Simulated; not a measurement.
# AuBr3 (ReO3 type): one cell, many starting occupations, part 2 of 4

Aim: start the open shells of AuBr3 (ReO3 type) from different occupation matrices at one fixed cell, and see in which states the SCF ends. Cell and atoms stay fixed. The cell was built by placing the elements on the sites of a structure type; the runs don't test whether it is the stable form.

DFT PBE+U (U = 8 eV, J = 0.9 eV on Au d), plane waves, PAW, no spin–orbit coupling unless a run says so. The steps go on from the part before.

## Step 3: Natural orbitals of the symmetric run, filled by rank

File input.yaml:

```yaml
crystal:
  lattice:
    - [5.65721963, 0.0, 0.0]
    - [0.0, 5.65721963, 0.0]
    - [0.0, 0.0, 5.65721963]
  atoms:
    - { symbol: Au, position: [0.0, 0.0, 0.0], spin: 2.0 }
    - { symbol: Br, position: [0.5, 0.0, 0.0] }
    - { symbol: Br, position: [0.0, 0.0, 0.5] }
    - { symbol: Br, position: [0.0, 0.5, 0.0] }
basis:
  ecutwfc: 420
  ecutrho_ratio: 4
kpoints:
  mp_grid: { grid: [4, 4, 4] }
hamiltonian:
  xc: pbe
  hubbard:
    sites:
      - { site: 0, l: d, u: 8.0, j: 0.9, starting_ns: [{ spin: up, occupation_matrix: s0up }, { spin: down, occupation_matrix: s0down }] }
    occupation_matrices:
      s0up:
        matrix:
          - [0.97, 0.0, 0.0, 0.0, 0.0]
          - [0.0, 0.97, 0.0, 0.0, 0.0]
          - [0.0, 0.0, 0.97, 0.0, 0.0]
          - [0.0, 0.0, 0.0, 0.97, 0.0]
          - [0.0, 0.0, 0.0, 0.0, 0.97]
      s0down:
        matrix:
          - [0.02, 0.0, 0.0, 0.0, 0.0]
          - [0.0, 0.97, 0.0, 0.0, 0.0]
          - [0.0, 0.0, 0.97, 0.0, 0.0]
          - [0.0, 0.0, 0.0, 0.02, 0.0]
          - [0.0, 0.0, 0.0, 0.0, 0.97]
    ns_hold: { iters: 10 }
scf:
  occupations: { method: gaussian, width: 0.05 }
  lower_state_search: "off"
  max_iter: 150
output:
  forces: true
  stress: true
  eigenvalues: true
  populations: true
  hubbard: { sites: [{ site: 0, l: d }] }
  write_density: true
  write_potential: true
  elf: true
  volumetric_format: npy
magnetization:
  spin_polarized: true
```

The typed matrices put 0.97 on the chosen orbitals and 0.02 on the others, and are held for 10 cycles.

Command:

```
> dft run input.yaml --threads 2 --pin off --max-ram 3072MiB --backend cpu --events-out ev --progress --plain --runs-dir out
```

Log:

```text
Warning: RAYON_NUM_THREADS=2 ignored (pool sized by the plan → 2); use --threads N
Au: projections on atomic orbitals take those of the free atom [Kr 4d10 4f14] 5s2 5p6 5d10 6s1, of charge +0.00 (hamiltonian.pseudopotentials.projection_atoms); the dataset's partial waves leave at most 9.9e-5 of an orbital's norm unspanned inside its sphere
Br: projections on atomic orbitals take those of the free atom [Ar 3d10] 4s2 4p5, of charge +0.00 (hamiltonian.pseudopotentials.projection_atoms); the dataset's partial waves leave at most 2.8e-6 of an orbital's norm unspanned inside its sphere
Engine: dft, aarch64-unknown-linux-gnu
Pseudopotentials: kind: paw
Pseudopotential: Au, paw, valence charge 19, recommended cutoff 420 eV (normal), Au.paw
Pseudopotential: Br, paw, valence charge 7, recommended cutoff 420 eV (normal), Br.paw
Functional definition: PBE
  parameter kappa = 0.804
  parameter beta = 0.06672455060314922
  exchange = pbe_x(kappa = kappa, mu = beta*pi^2/3)
  correlation = pbe_c(beta = beta)
Crystal: 4 atoms, lattice volume = 181.054 Å³
Basis set: ecut = 420 eV, 3575 PW (Γ), exchange–correlation on 80×80×80 points (8 copies of the dense FFT grid, shifted against one another)
Bands: 26, of which v1, the nominal top of the filled ones, is band 20 counted from 1 (19 counted from 0)
Symmetry: 48 space group operations
Space group: Pm-3m (ITA 221), of the structure as read, at distance tolerance 5.7e-5 Å
Magnetic group: BNS 221.92 (UNI 1594), of the structure as read, at distance tolerance 5.7e-5 Å
k-points: 10 of 64
Non-local potential: Au, projectors of the file, l = 0: 3, l = 1: 2, l = 2: 2, l = 3: 1
Non-local potential: Br, projectors of the file, l = 0: 2, l = 1: 2, l = 2: 2
PAW form: soft (Blöchl's): semilocal exchange-correlation on the pseudo side does not see the compensation charge
PAW one-centre angular grid: Au, 590 points (default); XC on 64 Gauss nodes
PAW one-centre angular grid: Br, 110 points (default); XC on 64 Gauss nodes
Initial density: superposition of atomic densities (chi_scale 0.1, normalization cell)
Starting moments: Σ|m| = 2 μB on 1 of 4 sites
Initial wavefunctions: pseudopotential atomic-orbital guess
Functional: x = pbe(κ = 0.804, μ = 0.2195149727645171), c = pbe(β = 0.06672455060314922)
SCF iter   1: F=—  HF=-21498.454471 eV  |F-HF|=—  |Δ(HF+E_count)|=         —  Δρ=4.29e-2 (↑3.91e-2 ↓4.29e-2)  dr2=1.97e1  dr2_m=6.72e-1  M=2.000 μB ∫|m|=2.002 μB  β_m=0.30  ethr=3.10e-3  ⟨swp⟩=6.8  Hψ=2472  notcnv=0
preconditioner: auto → Resta (q_TF=auto, 2.121 Å⁻¹)  ε∞=3.0  [insulator: Δε(μ)=0.305 eV  Ē_g=11.015 eV  σ=0.050 eV  W_gap=1.00  n_scr=26 (ndim 8)  ℏωp=15.6 eV  f_vac=0.298  D(μ)=0.00/eV (n_scr^D=0)  ε∞_Penn≈3.0]
spin=Collinear: Resta preconditioning applied to the charge; magnetization (m = ρ↑ − ρ↓) channel mixes plain (no charge-response kernel on spin).
SCF iter   2: F=—  HF=-21493.815755 eV  |F-HF|=—  |Δ(HF+E_count)|=    4.64e0  Δρ=2.63e-2 (↑2.00e-2 ↓2.63e-2)  dr2=5.23e0  dr2_m=3.22e-1  M=1.971 μB ∫|m|=1.973 μB  β_m=0.30  ethr=3.10e-3  ⟨swp⟩=3.0  Hψ=1226  notcnv=0  defer=26
SCF iter   3: F=—  HF=-21493.868592 eV  |F-HF|=—  |Δ(HF+E_count)|=   5.28e-2  Δρ=4.58e-2 (↑7.99e-3 ↓4.58e-2)  dr2=6.20e0  dr2_m=9.49e-1  M=1.243 μB ∫|m|=1.246 μB  β_m=0.30  ethr=3.10e-3  ⟨swp⟩=3.9  Hψ=1231  notcnv=0  defer=31
SCF iter   4: F=—  HF=-21495.271347 eV  |F-HF|=—  |Δ(HF+E_count)|=    1.40e0  Δρ=3.41e-2 (↑2.02e-2 ↓3.41e-2)  dr2=1.01e1  dr2_m=1.96e-1  M=2.000 μB ∫|m|=2.006 μB  β_m=1.00  ethr=3.10e-3  ⟨swp⟩=3.5  Hψ=1266  notcnv=0  defer=18
SCF iter   5: F=—  HF=-21492.724599 eV  |F-HF|=—  |Δ(HF+E_count)|=    2.55e0  Δρ=1.17e-2 (↑1.17e-2 ↓7.76e-3)  dr2=5.17e-2  dr2_m=1.56e-1  M=1.464 μB ∫|m|=1.469 μB  β_m=0.30  ethr=3.10e-3  ⟨swp⟩=3.0  Hψ=1155  notcnv=0  defer=31
SCF iter   6: F=—  HF=-21492.816556 eV  |F-HF|=—  |Δ(HF+E_count)|=   9.20e-2  Δρ=1.82e-2 (↑8.25e-3 ↓1.82e-2)  dr2=4.45e-1  dr2_m=2.85e-1  M=1.209 μB ∫|m|=1.214 μB  β_m=0.30  ethr=1.29e-4  ⟨swp⟩=2.8  Hψ=1066  notcnv=0  defer=24
SCF iter   7: F=—  HF=-21493.410244 eV  |F-HF|=—  |Δ(HF+E_count)|=   5.94e-1  Δρ=2.11e-2 (↑1.11e-2 ↓2.11e-2)  dr2=3.90e0  dr2_m=4.92e-2  M=1.969 μB ∫|m|=1.974 μB  β_m=1.00  ethr=1.29e-4  ⟨swp⟩=3.6  Hψ=1335  notcnv=0  defer=24
SCF iter   8: F=—  HF=-21492.837065 eV  |F-HF|=—  |Δ(HF+E_count)|=   5.73e-1  Δρ=2.14e-2 (↑8.60e-3 ↓2.14e-2)  dr2=6.92e-1  dr2_m=3.66e-1  M=1.331 μB ∫|m|=1.336 μB  β_m=0.30  ethr=1.29e-4  ⟨swp⟩=3.8  Hψ=1363  notcnv=0  defer=30
SCF iter   9: F=—  HF=-21492.859834 eV  |F-HF|=—  |Δ(HF+E_count)|=   2.28e-2  Δρ=8.06e-3 (↑7.76e-3 ↓8.06e-3)  dr2=9.22e-1  dr2_m=1.42e-3  M=1.881 μB ∫|m|=1.885 μB  β_m=1.00  ethr=1.29e-4  ⟨swp⟩=3.2  Hψ=1193  notcnv=0  defer=23
SCF iter  10: F=—  HF=-21492.947234 eV  |F-HF|=—  |Δ(HF+E_count)|=   8.74e-2  Δρ=1.93e-2 (↑4.36e-3 ↓1.93e-2)  dr2=8.87e-1  dr2_m=2.24e-1  M=1.511 μB ∫|m|=1.518 μB  β_m=0.30  ethr=1.29e-4  ⟨swp⟩=3.5  Hψ=1140  notcnv=0  defer=23
[... 10 lines left out ...]
spin-set hold released at iteration 18 (site moments' squared step at or under half its running peak, from the soft ceiling on): the magnetisation degrees of freedom join the quasi-Newton model from the next iteration; the mixer history was flushed
[... 1 line left out ...]
SCF iter  20: F=—  HF=-21496.864317 eV  |F-HF|=—  |Δ(HF+E_count)|=   7.48e-2  Δρ=3.14e-3 (↑2.46e-3 ↓3.14e-3)  dr2=7.53e-3  dr2_m=1.09e-2  M=1.440 μB ∫|m|=1.453 μB  β_m=0.67  ethr=1.28e-4  ⟨swp⟩=2.9  Hψ=943  notcnv=0  defer=24
SCF iter  21: F=—  HF=-21496.893028 eV  |F-HF|=—  |Δ(HF+E_count)|=   2.87e-2  Δρ=1.42e-3 (↑5.81e-4 ↓1.42e-3)  dr2=3.51e-3  dr2_m=1.48e-3  M=1.323 μB ∫|m|=1.347 μB  β_m=0.73  ethr=1.88e-5  ⟨swp⟩=2.6  Hψ=1089  notcnv=0  defer=23
SCF iter  22: F=—  HF=-21496.894496 eV  |F-HF|=—  |Δ(HF+E_count)|=   1.47e-3  Δρ=9.14e-4 (↑9.14e-4 ↓7.64e-4)  dr2=5.56e-4  dr2_m=1.08e-3  M=1.226 μB ∫|m|=1.252 μB  β_m=0.86  ethr=8.78e-6  ⟨swp⟩=2.1  Hψ=779  notcnv=0  defer=23
SCF iter  23: F=—  HF=-21496.896625 eV  |F-HF|=—  |Δ(HF+E_count)|=   2.13e-3  Δρ=6.47e-4 (↑6.47e-4 ↓6.40e-4)  dr2=1.57e-3  dr2_m=3.69e-4  M=1.117 μB ∫|m|=1.142 μB  β_m=0.93  ethr=1.39e-6  ⟨swp⟩=2.0  Hψ=814  notcnv=0  defer=23
SCF iter  24: F=—  HF=-21496.896547 eV  |F-HF|=—  |Δ(HF+E_count)|=   7.75e-5  Δρ=3.38e-4 (↑3.38e-4 ↓3.15e-4)  dr2=4.04e-4  dr2_m=1.06e-4  M=1.109 μB ∫|m|=1.133 μB  β_m=0.97  ethr=1.39e-6  ⟨swp⟩=2.4  Hψ=790  notcnv=0  defer=23
SCF iter  25: F=—  HF=-21496.896555 eV  |F-HF|=—  |Δ(HF+E_count)|=   7.30e-6  Δρ=2.23e-5 (↑1.04e-5 ↓2.23e-5)  dr2=3.67e-6  dr2_m=2.20e-7  M=1.092 μB ∫|m|=1.113 μB  β_m=0.98  ethr=1.01e-6  ⟨swp⟩=2.1  Hψ=763  notcnv=0  defer=23
SCF iter  26: F=—  HF=-21496.896546 eV  |F-HF|=—  |Δ(HF+E_count)|=   8.45e-6  Δρ=4.85e-6 (↑4.85e-6 ↓3.60e-6)  dr2=2.23e-7  dr2_m=7.67e-9  M=1.093 μB ∫|m|=1.115 μB  β_m=0.99  ethr=9.18e-9  ⟨swp⟩=2.2  Hψ=836  notcnv=0  defer=24
iter 27 did not close the SCF: its close was put off for a magnetic moment that had not settled (scf_convergence_deferred on its scf_iter line)
SCF iter  27: F=-21496.896546 eV  HF=-21496.896546 eV  |F-HF|=3.12e-8  |Δ(HF+E_count)|=   1.38e-7  Δρ=2.37e-6 (↑9.35e-7 ↓2.37e-6)  dr2=1.91e-8  dr2_m=3.23e-9  M=1.094 μB ∫|m|=1.116 μB  β_m=1.00  ethr=2.50e-10  ⟨swp⟩=14.5  Hψ=4167  notcnv=0
SCF iter  28: F=-21496.896546 eV  HF=-21496.896546 eV  |F-HF|=2.57e-9  |Δ(HF+E_count)|=   1.44e-8  Δρ=4.93e-7 (↑3.53e-7 ↓4.93e-7)  dr2=7.57e-10  dr2_m=1.90e-10  M=1.094 μB ∫|m|=1.115 μB  ethr=4.78e-11  ⟨swp⟩=6.2  Hψ=3099  notcnv=0
WARN: hamiltonian.hubbard: on 1 of 2 specified blocks the occupation matrix of this SCF's result fails the test of the specified filling. At site 0 ↓ (sites count from 0 in the list of atoms of the cell that this SCF solves) the least filled combination of the orbitals specified full has occupation 0.999, and the fullest combination of the orbitals specified empty has occupation 0.932; the filling counts as kept where the first is at least 0.75 and exceeds the second by more than 0.25. The state of this SCF's result may not hold the specified filling, though these bounds can also misjudge a state that does. This warning does not say which state is lower in energy, or whether the specified filling is a self-consistent state at all; see hamiltonian.hubbard.sites[].starting_ns, Limitations, and scf.initial_density.shell_occupations in the input reference
SCF 1 converged in 28 iterations: F = -21496.896546 eV  dr2 = 7.57e-10
WARN: The input density's exchange-correlation potential varies sharply where the density is thin. Do not read a vacuum level from v_tot or v_xc, or from such a field of the output density. On a cell that repeats whose density bears no net charge and no dipole along the vacuum's axis use v_es (v_loc + v_h of the components); under efield.dipole_correction with no amplitude use v_es + v_field, which holds any external_charges[].barrier, or the levels of the report's work_function block, which leave it out; under a non-zero efield.amplitude the vacuum is tilted and has no level; on a cell that repeats and bears such a dipole with no correction it is tilted too, and efield.dipole_correction with no amplitude gives each side of its ramp a level where efield: is served; in a cell that repeats whose density bears a net charge (total_charge, or a fill off its count) it is curved and has none; of a slab under crystal.periodic whose density bears no net charge use v_es, which has a level on each side, short of where the two are joined; of another it falls or rises all the way out and has none; of a slab beside external_charges read slab_vacuum_level instead, which it has where they leave it neutral. The grid or the basis barely resolves most such structure, and the values can differ between equally converged runs; as a rule a tighter scf.convergence.dr2_threshold does not remove it. Where the density itself ripples (under the LDA too) a higher basis.ecutwfc lessens it. The files hold the spikes' plane waves up to the density's cutoff. Files: v_tot and the like, and their columns of v_z.tsv (output.write_potential); v_xc and the like, and their columns of v_comp_z.tsv (output.write_potential_components); where files of the output density stand in their place, no point of their own thin density is over the threshold below, and this is of outcome.potential() and, of a run that writes arrays (npy), the arrays of these names. Measured: with its Gaussian average of σ = 0.25 Å subtracted twice, the exchange-correlation potential is over 0.1 eV at 491 of the grid points where the equally averaged density (valence and model cores) is under 1e-3 e/Å³, and 1.02 eV at the most among them, at an averaged density of 2.2e-4 e/Å³. See output.write_potential in the manual, Limitations
SCF converged after 28 iterations
Magnetization: 1.0937 μB (20.5468 up, 19.4532 down)
Absolute magnetization: 1.1115 μB (∫|ρ↑−ρ↓|, with the PAW one-centre terms)
Spin contamination: 0.0009 ħ² per cell (⟨S²⟩ above its minimum at these occupations)
Per-site moments (μB) at R_I (Å): [(0.052380899837906454, 1.1668015486875), (0.2822852796490654, 1.1668015486875), (0.2822852796490657, 1.1668015486875), (0.28228527964906536, 1.1668015486875)]
Free energy (F): -21496.896546 eV
Harris-Foulkes:  -21496.896546 eV  (|F-HF|=2.57e-9)
Internal energy: -21496.886926 eV  (E = F + TS)
E sigma→0 (E₀):  -21496.891736 eV
Entropy (-TS):   -0.009620 eV (-2.405 meV/atom)
Fermi energy:    -0.311769 eV
--- Per-component energies (eV) ---
  E_band       = -692.822923
  E_kinetic    = 995.915679
  E_local      = -5369.166696  (includes V_loc(G=0)·N_el)
  E_nonlocal   = 286.330299
  E_hartree    = 2200.262804
  E_xc         = -1012.336762
  E_vxc        = -573.857143  (∫ρ·V_xc dr)
  E_hubbard    = 0.784573  (on-site DFT+U / exact-exchange correction)
  E_vhub       = -33.098430  (the Hubbard potential's part of the band-sum identity)
  E_paw        = -16448.917344  (= ΣΔE_a)
  E_vpaw       = -399.475459  (= ΣTr[D̂ρ^β])
  E_aug_tail   = 0.001510  (compensation charges beyond the density's cutoff)
  E_ewald      = -2149.760989
  E_smearing   = -0.009620  (= −TS)
  E_closure    = 0.000000  (closes the sum)
  Σ components = -21496.896546   (vs F -21496.896546, Δ=0.00e0)
--- DFT+U+J on-site energies (Liechtenstein; fll double counting; per corrected site; eV) ---
  site 0 (l=d): U=8.0000  J=0.9000  Tr N=9.7655  E_int=326.119448  E_dc=325.334875  E_U=0.784573
--- Specified on-site occupations, and those of the state reported ---
  electrons in the specified blocks: 7.8000 specified, 9.7655 found
  site 0 (l=d) ↓: largest change of an orbital's occupation 0.9117; electrons 2.9500 specified, 4.8594 found; spectral distance 1.2903
  site 0 (l=d) ↑: largest change of an orbital's occupation 0.0288; electrons 4.8500 specified, 4.9061 found; spectral distance 0.0543
--- Forces (eV/Å), atoms counted from 1 ---
  atom   1  Au    -0.00000000     0.00000000    -0.00000000
  atom   2  Br     0.00000000    -0.00000000    -0.00000000
  atom   3  Br     0.00000000    -0.00000000     0.00000000
  atom   4  Br     0.00000000     0.00000000     0.00000000
  max |Σ_I F_I| component: 9.10e-30 eV/Å
--- Stress (GPa, compression-positive) ---
       -2.518675      -0.000000       0.000000
        0.000000      -2.518675       0.000000
        0.000000       0.000000      -2.518675
  P = ⅓ Tr σ = -2.5187 GPa (-25.187 kbar)
--- Band table (eV; the first three rows and the last of 20) ---
  k-point 0 ↑: bands = ["-103.2890", "-54.7877", "-54.7877", "-54.7877", "-13.9047", "-13.6527", "-13.6527", "-5.4354", "-5.4354", "-5.4354", "-4.9004", "-4.9004", "-2.6793", "-2.6793", "-2.6793", "-0.9265", "-0.9265", "-0.9265", "-0.8322", "-0.8322", "-0.8322", "0.5593", "5.7458", "8.3949", "8.3949", "9.3809"]
  k-point 1 ↑: bands = ["-103.2890", "-54.7877", "-54.7877", "-54.7877", "-13.8591", "-13.6516", "-13.6303", "-5.4996", "-5.4672", "-5.4672", "-5.4346", "-4.9006", "-2.6020", "-2.6020", "-2.3435", "-1.1895", "-0.9673", "-0.9151", "-0.9151", "-0.8454", "-0.8454", "1.8243", "6.2109", "8.1843", "8.9648", "9.3527"]
  k-point 2 ↑: bands = ["-103.2891", "-54.7877", "-54.7877", "-54.7877", "-13.8223", "-13.6504", "-13.5948", "-5.9631", "-5.4977", "-5.4977", "-5.4338", "-4.9009", "-2.5248", "-2.5248", "-2.0974", "-1.4362", "-1.0071", "-0.8955", "-0.8955", "-0.8674", "-0.8674", "3.3649", "7.2309", "7.2980", "8.0037", "9.5710"]
  k-point 9 ↓: bands = ["-103.2546", "-54.7470", "-54.7470", "-54.7470", "-13.2960", "-13.2960", "-13.2960", "-5.8707", "-5.8707", "-5.5558", "-5.5558", "-5.5558", "-4.6473", "-1.1343", "-1.1343", "-1.1343", "-0.1336", "-0.1336", "-0.1336", "0.7291", "0.7291", "6.2155", "6.2155", "6.2155", "6.2526", "6.9969"]
Occupation matrices written to <dir>
--- Löwdin populations: 4 sites ---
  site symbol       q [e]    m [muB]
     0     Au     18.4692     0.0311
     1     Br      7.1380     0.3546
     2     Br      7.1380     0.3546
     3     Br      7.1380     0.3546
  spilling = 0.002918 (of n_electrons = 40.000000)
--- Occupation matrices: 1 shell (run DFT+U table (all-electron-ortho-atomic); ε = 5.31e-4) ---
  Au0 d_5D: site group Oh (m-3m)
  Au0 d_5D up     Tr n = 4.9061  λ = 0.955 0.955 0.999 0.999 0.999  [2× z2 0.50 (Eg 1.00) Eg(1.00) | 3× xz 0.33 (T2g 1.00) T2g(1.00)]
  Au0 d_5D dn     Tr n = 4.8594  λ = 0.932 0.932 0.999 0.999 0.999  [2× z2 0.50 (Eg 1.00) Eg(1.00) | 3× xz 0.33 (T2g 1.00) T2g(1.00)]
  specified occupation → Au0 d_5D up: matrix, ‖Δ‖_F = 0.0543, Tr Δ = -0.0561, displaced = 0.0583, d_λ = 0.0543; orbital distance = 0.0000
  specified occupation → Au0 d_5D dn: matrix, ‖Δ‖_F = 1.2903, Tr Δ = -1.9094, displaced = 0.9547, d_λ = 1.2903; orbital distance = 0.0000
  Tr n, λ and their labels are of the run-group-symmetrised matrices; stabiliser: 48 of 96 elements of G0×{1,Θ} (closed), max defect 3.4e-15 at τ = 1.1e-4
```

Wall time 19 s (2 threads of Arm Neoverse N1, shared host); peak memory 0.47 GiB.

End state: no gap, pressure -2.5 GPa, moments in spheres Au 0.05; Br 0.28 μB, largest force component 0.00 eV/Å, 48 symmetry operations imposed. The program reports that the typed filling wasn't kept.

How the shells are filled (orbitals counted by the eigenvalues of the occupation matrices):

| shell | channel | electrons | over 0.8 | 0.2 to 0.8 | under 0.2 |
| --- | --- | --- | --- | --- | --- |
| Au 5d (atom 1) | up | 4.91 | 5 | 0 | 0 |
| Au 5d (atom 1) | down | 4.86 | 5 | 0 | 0 |

Density in a lattice plane of the grid's cell (edges 5.66 and 5.66 Å, at 0.000 of the third edge), which holds Au and Br.

Values in e/Å³, 12 rows by 12 columns:
```
 8.03  4.43  0.66  0.21  0.48  1.07  1.01  1.07  0.48  0.21  0.66  4.43
 1.16  0.66  0.20  0.10  0.19  0.49  0.70  0.49  0.19  0.10  0.20  0.66
 0.29  0.21  0.10  0.05  0.06  0.10  0.14  0.10  0.06  0.05  0.10  0.21
 0.66  0.48  0.19  0.06  0.02  0.02  0.03  0.02  0.02  0.06  0.19  0.48
 0.83  1.07  0.49  0.10  0.02  0.01  0.01  0.01  0.02  0.10  0.49  1.07
 0.11  1.01  0.70  0.14  0.03  0.01  0.00  0.01  0.03  0.14  0.70  1.01
 0.83  1.07  0.49  0.10  0.02  0.01  0.01  0.01  0.02  0.10  0.49  1.07
 0.66  0.48  0.19  0.06  0.02  0.02  0.03  0.02  0.02  0.06  0.19  0.48
 0.29  0.21  0.10  0.05  0.06  0.10  0.14  0.10  0.06  0.05  0.10  0.21
 1.16  0.66  0.20  0.10  0.19  0.49  0.70  0.49  0.19  0.10  0.20  0.66
 8.03  4.43  0.66  0.21  0.48  1.07  1.01  1.07  0.48  0.21  0.66  4.43
14.85  8.03  1.16  0.29  0.66  0.83  0.11  0.83  0.66  0.29  1.16  8.03
```
Columns run along the first of these edges and rows up along the second, over one cell in 12 and 12 even steps from the bottom left corner. Atoms in the plane (fractional): Au at (0.00, 0.00), Br at (0.50, 0.00), Br at (0.00, 0.50).

ELF in the same plane.

Ten even steps from '0' (0.00) to '9' (0.91):
```
776532257841014875223567
665432247997779974223456
444321136899999863112344
222211014789998741011222
222110001467876410001122
655431000124542100013455
888875200001110000257888
458998520000000002589985
005999751000000015799950
004999852000000025899940
005999751000000015799950
458998520000000002589985
888875200001110000257888
655431000124542100013455
222110001467876410001122
222211014789998741011222
444321136899999863112344
665432247997779974223456
776532257841014875223567
876532258720002785223567
```
Columns run along the first of these edges and rows up along the second, over one cell in 24 and 20 even steps from the bottom left corner. Atoms in the plane (fractional): Au at (0.00, 0.00), Br at (0.50, 0.00), Br at (0.00, 0.50).

Both are smooth fields of the valence electrons: close to the nuclei they are not physical.

Spin density (up less down) in a lattice plane of the grid's cell (edges 5.66 and 5.66 Å, at 0.000 of the third edge), which holds Au and Br.

Values in e/Å³, 12 rows by 12 columns:
```
 0.05  0.01  0.00  0.00  0.02  0.06  0.05  0.06  0.02  0.00  0.00  0.01
 0.01  0.00  0.00  0.00  0.01  0.03  0.04  0.03  0.01  0.00  0.00  0.00
 0.00  0.00  0.00  0.00  0.00  0.01  0.01  0.01  0.00  0.00  0.00  0.00
 0.03  0.02  0.01  0.00  0.00  0.00  0.00  0.00  0.00  0.00  0.01  0.02
 0.04  0.06  0.03  0.01  0.00  0.00  0.00  0.00  0.00  0.01  0.03  0.06
-0.03  0.05  0.04  0.01  0.00  0.00  0.00  0.00  0.00  0.01  0.04  0.05
 0.04  0.06  0.03  0.01  0.00  0.00  0.00  0.00  0.00  0.01  0.03  0.06
 0.03  0.02  0.01  0.00  0.00  0.00  0.00  0.00  0.00  0.00  0.01  0.02
 0.00  0.00  0.00  0.00  0.00  0.01  0.01  0.01  0.00  0.00  0.00  0.00
 0.01  0.00  0.00  0.00  0.01  0.03  0.04  0.03  0.01  0.00  0.00  0.00
 0.05  0.01  0.00  0.00  0.02  0.06  0.05  0.06  0.02  0.00  0.00  0.01
 0.03  0.05  0.01  0.00  0.03  0.04 -0.03  0.04  0.03  0.00  0.01  0.05
```
Columns run along the first of these edges and rows up along the second, over one cell in 12 and 12 even steps from the bottom left corner. Atoms in the plane (fractional): Au at (0.00, 0.00), Br at (0.50, 0.00), Br at (0.00, 0.50).

Maxima of ELF outside the ion cores: 0.91 beside Br, off the lines to its neighbours, 0.9 Å from Br.

(Part 2 of 4 ends here.)
